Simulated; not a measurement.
# LiGa: the cost of one run

Method: DFT PBE, scalar-relativistic, plane waves, PAW.

1 further run of the same task is left out (set aside as unsound or not needed).

### 1 The system as given

The structure is cubic, space group Fd-3m (No. 227). Conventional cell: a = 6.255 Å, b = 6.255 Å, c = 6.255 Å, α = 90.00°, β = 90.00°, γ = 90.00°. Around Li (site symmetry -43m) lie 4 Ga at 2.71 Å and 4 Li at 2.71 Å. Ga (site symmetry -43m) is surrounded by 4 Li at 2.71 Å and 4 Ga at 2.71 Å.

As a file:

```cif
data_structure
_symmetry_space_group_name_H-M 'Fd-3m:1'
_symmetry_Int_Tables_number 227
_cell_length_a 6.2546
_cell_length_b 6.2546
_cell_length_c 6.2546
_cell_angle_alpha 90.000
_cell_angle_beta 90.000
_cell_angle_gamma 90.000
_cell_volume 244.68
loop_
_atom_site_label
_atom_site_type_symbol
_atom_site_symmetry_multiplicity
_atom_site_Wyckoff_symbol
_atom_site_fract_x
_atom_site_fract_y
_atom_site_fract_z
_atom_site_occupancy
Li1 Li 8 b 0.00000 0.00000 0.50000 1
Ga1 Ga 8 a 0.50000 0.00000 0.50000 1
```

It is the result of an earlier relaxation at this level (volume 15.29 Å³/atom; gap on the mesh: none (metal)).

### 2 The bulk in the cell of the plane

Contents of input.yaml:

```yaml
crystal:
  lattice:
    - [4.4226560401, 0.0, 0.0]
    - [0.0, 4.4226560401, 0.0]
    - [2.21132802, 2.21132802, 3.1272900768]
  atoms:
    - { symbol: Li, position: [0.0, 0.0, 0.0] }
    - { symbol: Li, position: [0.25, 0.75, 0.5] }
    - { symbol: Ga, position: [0.5, 0.5, 0.0] }
    - { symbol: Ga, position: [0.75, 0.25, 0.5] }
basis:
  ecutwfc: 420
kpoints:
  mp_grid: { grid: [8, 8, 11] }
hamiltonian:
  xc: pbe
scf:
  occupations: { method: gaussian, width: 0.1 }
output:
  forces: true
  stress: true
  eigenvalues: true
```

What time and memory should one allow on 1 thread of an Arm CPU, shared host?

About 13 s, with a peak of 0.46 GiB.
